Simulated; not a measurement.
Born–Oppenheimer molecular dynamics of a periodic cell of 39 atoms, Ba₈Na₃Os₄O₂₄ (host Ba2NaOsO6, host structure Fm-3m, one Na atom removed), cell charge -1. It goes on from the last frame of an earlier run, with new velocities.

Method: DFT PBE, scalar-relativistic, plane waves, PAW. Settings: cutoff 420 eV, k mesh 1x1x1, fermi-dirac smearing 0.05 eV, no spin polarisation.

| Item | Value |
| --- | --- |
| ensemble | NVE (velocity Verlet) |
| time step | 1 fs |
| steps asked | 400 |
| starting velocities drawn for | 2400 K |
| seed | 452378 |

Frames 20 fs apart, positions in Å, forces in eV/Å.

Velocities at 70.0 fs (Å/ps):

```
Na 6.90 6.02 -2.11
Ba 1.37 7.04 -0.92
Ba 2.25 0.02 -2.12
Os -1.05 1.90 -0.47
O -4.00 -12.12 -3.75
O -1.94 0.35 -16.74
O 7.96 -3.63 16.96
O 5.04 -3.83 -6.06
O 0.05 12.83 -19.02
O 5.14 -7.42 3.10
Na -1.92 -7.95 2.18
Ba -1.34 -5.13 0.03
Ba -5.76 1.77 1.49
Os 1.99 -0.99 0.02
O 0.82 -17.72 11.09
O 5.08 -8.72 6.47
O 3.00 11.83 -6.61
O -18.03 -24.21 7.92
O -5.76 7.96 -14.97
O -8.08 -8.24 -2.38
Na -7.24 9.85 0.46
Ba 0.29 -3.04 -0.39
Ba -4.51 -2.52 2.77
Os 3.95 1.34 -0.40
O 12.86 -4.97 -0.93
O -5.03 -6.71 14.74
O 3.41 6.07 16.63
O 11.63 -16.35 -4.83
O -12.02 1.22 4.89
O -16.71 20.15 -9.39
Ba 0.62 0.03 2.94
Ba 4.65 3.23 6.53
Os -2.03 -1.31 -1.49
O 1.64 -9.04 -7.40
O -15.80 -14.16 -29.92
O 6.83 -4.58 -20.21
O 5.08 11.25 -3.10
O 9.25 38.55 -5.99
O -0.42 -3.08 7.91
```

```xyz
39
Lattice="8.3699 0.0000 0.0000 0.0000 8.3699 0.0000 0.0000 0.0000 8.3699" Properties=species:S:1:pos:R:3:forces:R:3 time_fs=70.0 energy_less_start_eV=1.208 T=2155
Na 3.871 4.274 4.431 1.04 -0.16 -0.32
Ba 1.958 2.272 2.166 1.23 -0.56 -0.59
Ba 6.080 6.524 6.625 -0.10 -0.02 -0.78
Os 0.149 -0.065 0.003 -1.36 -2.01 0.16
O 1.775 3.980 4.420 -1.58 -0.16 -1.36
O 3.882 2.021 3.739 1.39 -1.48 -0.03
O 6.348 3.857 4.038 0.56 0.37 -0.67
O 4.091 6.623 4.571 -0.41 0.44 1.33
O 4.045 4.849 1.749 0.59 -0.95 0.26
O 4.765 4.000 6.556 0.24 -0.20 0.35
Na 0.012 -0.259 4.245 -0.72 1.46 0.03
Ba 6.345 6.184 2.258 -0.15 0.66 -0.10
Ba 1.980 1.733 6.312 0.16 1.35 -0.49
Os 4.405 4.253 -0.015 -2.84 1.50 1.07
O 5.959 0.261 4.343 2.37 0.10 0.36
O -0.182 6.178 3.813 0.45 -3.43 0.80
O 2.084 0.208 4.061 2.25 -1.00 0.59
O -0.109 2.069 3.902 -0.07 -1.08 0.26
O -0.139 0.073 1.857 1.24 -1.29 -0.02
O 0.129 -0.413 6.564 -1.37 3.68 -3.93
Na 0.523 3.922 -0.319 -1.89 0.93 0.64
Ba 6.503 2.059 6.396 -0.51 0.32 -0.64
Ba 2.116 6.555 2.102 -0.01 -0.57 -0.12
Os 4.172 0.150 4.233 -3.18 1.33 -1.00
O 6.383 4.770 0.296 -3.05 -2.78 -0.90
O 0.266 1.775 -0.019 1.78 1.76 -0.67
O 2.500 4.038 -0.324 1.66 0.02 -0.23
O -0.279 6.415 -0.345 1.00 0.41 3.81
O -0.152 4.072 5.991 -0.87 -0.48 -2.05
O 0.309 4.208 1.986 -1.25 -0.93 2.78
Ba 1.774 6.231 6.083 0.65 -1.05 0.25
Ba 6.425 2.090 1.980 -1.15 -0.70 -0.37
Os -0.174 3.869 3.957 3.26 6.05 2.26
O 2.029 -0.329 -0.357 -1.25 0.80 2.24
O 3.963 6.138 -0.447 0.87 -1.73 0.24
O 6.649 0.596 -0.022 -0.45 -2.54 -0.87
O 4.195 2.402 0.554 1.49 2.11 -0.90
O 4.143 0.777 5.969 0.35 -1.38 0.67
O 4.380 -0.492 2.564 -0.37 1.22 -2.05
39
Lattice="8.3699 0.0000 0.0000 0.0000 8.3699 0.0000 0.0000 0.0000 8.3699" Properties=species:S:1:pos:R:3:forces:R:3 time_fs=90.0 energy_less_start_eV=0.791 T=2239
Na 4.065 4.361 4.381 0.33 -0.68 0.18
Ba 1.995 2.405 2.140 0.61 -1.08 -0.96
Ba 6.130 6.522 6.573 0.59 -0.61 -0.83
Os 0.121 -0.059 -0.028 -1.40 -1.33 -1.51
O 1.610 3.722 4.249 2.13 -0.11 0.59
O 4.074 1.912 3.400 1.56 0.22 0.20
O 6.400 3.837 4.245 -1.81 0.48 -2.08
O 4.123 6.618 4.610 -0.77 1.03 0.38
O 4.125 5.091 1.597 0.32 0.21 1.61
O 4.869 3.839 6.624 -0.57 -0.08 -0.82
Na -0.064 -0.329 4.272 0.12 0.06 -1.26
Ba 6.321 6.093 2.258 0.16 1.42 0.05
Ba 1.866 1.784 6.333 0.09 0.74 -0.58
Os 4.427 4.255 -0.028 -2.10 2.71 -3.17
O 6.126 -0.087 4.568 -2.21 0.38 -0.96
O -0.048 5.715 4.018 0.33 3.17 0.53
O 2.325 0.279 4.030 -0.63 -1.29 0.99
O -0.404 1.768 4.056 1.61 3.04 -0.57
O -0.167 0.030 1.774 0.28 -1.03 1.35
O -0.104 -0.217 6.285 2.02 0.43 1.79
Na 0.274 4.171 -0.263 -0.42 -0.34 0.29
Ba 6.508 2.005 6.374 0.87 0.50 -0.85
Ba 2.025 6.499 2.154 0.25 0.04 -0.55
Os 4.227 0.192 4.224 1.33 0.09 -0.82
O 6.255 4.427 0.224 0.18 0.57 0.82
O 0.374 1.907 0.169 -0.30 -0.85 -1.00
O 2.543 4.059 -0.043 -1.61 -1.30 -0.07
O 0.042 6.264 -0.078 -0.49 2.66 0.61
O -0.373 4.037 5.909 1.80 -0.27 0.85
O -0.097 4.391 2.117 0.43 -2.59 -0.23
Ba 1.790 6.218 6.144 -0.48 -0.38 -0.03
Ba 6.503 2.142 2.101 -1.12 -1.32 -1.14
Os -0.186 3.887 3.948 -1.07 0.12 3.26
O 1.902 -0.370 -0.287 0.51 1.04 0.20
O 3.818 5.774 -0.965 1.35 1.47 1.31
O 6.680 0.225 -0.402 -0.51 -0.87 2.21
O 4.432 2.619 0.467 -0.18 -4.11 1.18
O 4.285 1.307 5.821 -1.53 -2.66 -1.29
O 4.362 -0.421 2.443 0.34 0.55 0.30
39
Lattice="8.3699 0.0000 0.0000 0.0000 8.3699 0.0000 0.0000 0.0000 8.3699" Properties=species:S:1:pos:R:3:forces:R:3 time_fs=110.0 energy_less_start_eV=3.335 T=1722
Na 4.295 4.354 4.352 -1.66 -0.06 0.33
Ba 2.054 2.504 2.086 1.38 -2.64 -1.11
Ba 6.191 6.497 6.493 -0.05 -2.62 -1.84
Os 0.064 -0.080 -0.079 1.12 1.65 3.40
O 1.746 3.499 4.151 -0.36 1.98 0.70
O 4.565 1.816 3.172 -1.94 0.99 2.37
O 6.190 3.949 4.036 2.89 0.66 -0.27
O 3.991 6.797 4.769 0.18 -1.09 0.01
O 4.230 5.289 1.727 -1.50 -2.04 -2.10
O 4.837 3.664 6.559 -0.95 0.43 0.35
Na -0.139 -0.343 4.134 0.17 0.71 -0.11
Ba 6.303 6.042 2.261 0.86 2.06 0.21
Ba 1.757 1.859 6.339 1.46 1.21 -0.22
Os 4.396 4.278 -0.084 -0.82 -4.55 2.00
O 5.984 -0.323 4.601 1.15 1.35 -0.68
O 0.179 5.843 4.302 -0.71 -0.64 -1.29
O 2.442 0.082 4.204 -1.00 0.73 -0.42
O -0.361 2.089 4.117 0.72 -1.26 0.12
O -0.114 -0.228 1.950 -0.10 1.66 -1.25
O 0.014 0.162 6.281 0.25 -1.32 1.35
Na -0.056 4.387 -0.153 0.56 -0.76 0.15
Ba 6.527 1.964 6.331 -0.71 0.26 0.54
Ba 1.941 6.444 2.193 1.17 0.49 0.03
Os 4.294 0.234 4.189 -1.83 -4.00 -6.04
O 6.220 4.156 0.313 -0.63 1.88 -0.38
O 0.450 1.971 0.119 -2.08 -2.08 -0.47
O 2.389 3.885 0.169 1.84 1.68 -1.47
O 0.285 6.499 0.369 -0.95 -2.24 -2.12
O -0.269 3.939 5.934 0.46 0.39 0.67
O -0.397 4.103 2.198 2.57 0.67 -0.14
Ba 1.798 6.194 6.206 0.02 0.25 0.06
Ba 6.547 2.155 2.184 -0.86 -2.33 -3.56
Os -0.204 3.903 4.016 0.53 2.27 4.58
O 1.922 -0.178 -0.133 0.22 0.16 -0.56
O 3.936 5.668 -1.170 -0.10 1.03 1.77
O 6.598 -0.318 -0.339 0.38 1.98 1.67
O 4.611 2.358 0.487 -1.69 2.36 -1.15
O 4.161 1.326 5.503 0.12 1.81 2.99
O 4.402 -0.250 2.320 -0.13 -1.03 1.86
39
Lattice="8.3699 0.0000 0.0000 0.0000 8.3699 0.0000 0.0000 0.0000 8.3699" Properties=species:S:1:pos:R:3:forces:R:3 time_fs=130.0 energy_less_start_eV=1.769 T=2040
Na 4.315 4.308 4.374 -0.93 -0.42 0.18
Ba 2.146 2.536 2.006 0.15 -1.73 0.42
Ba 6.253 6.412 6.372 -0.27 -0.81 -0.37
Os 0.022 -0.080 -0.061 2.60 -3.93 4.70
O 1.891 3.671 4.204 -1.15 1.32 -0.09
O 4.684 1.945 3.404 -1.30 0.73 -0.38
O 6.410 4.215 3.769 -1.58 -0.11 2.02
O 3.927 6.805 4.916 1.73 -0.13 -0.89
O 4.090 5.091 1.489 0.21 0.49 2.28
O 4.619 3.602 6.523 0.55 1.22 -0.30
Na -0.178 -0.238 3.954 0.63 0.84 0.91
Ba 6.304 6.047 2.265 0.52 2.05 -1.25
Ba 1.692 1.968 6.337 2.85 0.96 -0.60
Os 4.330 4.224 -0.112 0.53 -0.67 -0.18
O 6.056 -0.304 4.495 0.31 1.16 -0.12
O 0.270 6.097 4.356 -1.66 -2.54 -0.81
O 2.350 0.027 4.279 1.17 1.27 -1.66
O -0.149 2.069 4.185 -0.80 0.03 0.29
O -0.070 -0.153 1.892 0.16 1.27 -0.24
O 0.180 0.199 6.504 -1.89 -2.72 -2.57
Na -0.263 4.479 -0.033 1.49 -1.19 -0.20
Ba 6.530 1.931 6.300 -1.53 0.26 0.25
Ba 1.888 6.401 2.233 0.83 0.43 0.23
Os 4.321 0.223 4.083 -4.86 -0.83 6.72
O 6.172 4.290 0.369 -1.26 0.60 -1.01
O 0.084 1.659 0.003 -1.00 4.48 1.27
O 2.534 4.005 0.072 -2.58 0.08 -1.48
O 0.307 6.408 0.335 -0.09 0.41 -2.17
O -0.057 3.925 6.137 -1.14 0.51 -0.54
O -0.164 3.919 2.174 1.64 0.92 0.98
Ba 1.808 6.176 6.271 0.90 0.30 0.24
Ba 6.572 2.108 2.175 0.27 -1.36 -2.79
Os -0.210 3.952 4.169 6.01 1.36 0.66
O 2.041 0.034 -0.088 -1.80 -0.66 0.34
O 4.078 5.820 -0.984 0.49 0.40 0.52
O 6.566 -0.506 0.055 -0.06 0.73 -1.22
O 4.458 2.496 0.326 0.05 -1.67 0.80
O 4.054 1.425 5.546 0.99 -2.30 -0.32
O 4.422 -0.289 2.456 -0.20 -0.74 -3.61
39
Lattice="8.3699 0.0000 0.0000 0.0000 8.3699 0.0000 0.0000 0.0000 8.3699" Properties=species:S:1:pos:R:3:forces:R:3 time_fs=150.0 energy_less_start_eV=-1.826 T=2772
Na 4.160 4.211 4.417 -0.18 0.20 -0.85
Ba 2.247 2.518 1.933 0.55 -1.28 0.60
Ba 6.308 6.302 6.238 -0.26 0.28 0.39
Os 0.025 -0.121 0.030 -3.85 0.62 -2.63
O 1.801 4.135 4.299 0.78 -0.62 1.27
O 4.474 2.190 3.590 -0.22 -2.12 -1.46
O 6.470 4.417 3.910 -0.22 -2.09 1.07
O 4.186 6.768 4.862 -0.52 0.79 -1.42
O 3.893 4.874 1.667 -0.16 -1.48 -0.08
O 4.484 3.781 6.443 0.33 -0.22 0.63
Na -0.103 -0.043 3.911 0.91 -0.99 1.03
Ba 6.317 6.109 2.239 -0.95 1.62 -0.96
Ba 1.698 2.101 6.321 1.37 -0.60 -0.10
Os 4.261 4.163 -0.143 -1.92 3.44 0.03
O 6.221 -0.049 4.350 -2.20 0.31 -0.80
O 0.009 5.861 4.223 0.10 3.17 0.19
O 2.439 0.223 3.997 -1.35 -0.43 -0.58
O -0.093 1.937 4.325 -0.17 3.94 0.41
O 0.030 0.174 1.836 0.72 -0.96 1.67
O -0.038 -0.274 6.401 0.02 1.11 1.04
Na -0.247 4.365 0.067 0.74 -1.14 0.22
Ba 6.493 1.902 6.277 -1.25 -0.40 -0.17
Ba 1.863 6.369 2.278 1.12 -0.10 -0.44
Os 4.262 0.188 4.054 1.87 -0.01 0.54
O 6.001 4.561 0.243 1.20 -1.61 0.18
O -0.511 1.910 0.015 1.77 -1.20 -1.15
O 2.278 4.199 -0.360 1.11 -0.89 0.45
O 0.279 6.376 -0.144 -0.10 0.28 1.82
O -0.076 4.032 6.227 -0.93 0.02 -0.67
O 0.390 3.970 2.384 -2.48 0.54 -0.25
Ba 1.843 6.165 6.341 1.55 0.27 -0.47
Ba 6.598 2.023 2.093 -1.19 0.11 0.36
Os -0.111 4.046 4.333 2.47 -1.83 -2.21
O 1.779 0.135 0.010 1.82 0.66 -0.17
O 4.285 6.041 -0.661 -1.24 -1.32 0.10
O 6.567 -0.493 0.228 0.76 0.35 -0.78
O 4.278 2.319 0.300 0.37 1.76 -0.23
O 4.147 1.093 5.635 -0.17 -1.41 0.95
O 4.373 -0.416 2.232 -0.21 1.23 2.47
```

Of the whole run (400 fs, mean temperature of the second half 2226 K): The conserved energy stayed within 0.2 meV per atom of its start (net change 0.069 meV per atom), so the integration is sound. A run of 0.4 ps of so small a system gives no equilibrium averages. Limits of this set-up: coarse k mesh, charged cell in a uniform background, uncorrected.

Run time: 21 min on 2 threads of Arm Neoverse V2 (shared host), peak memory 0.8 GiB.
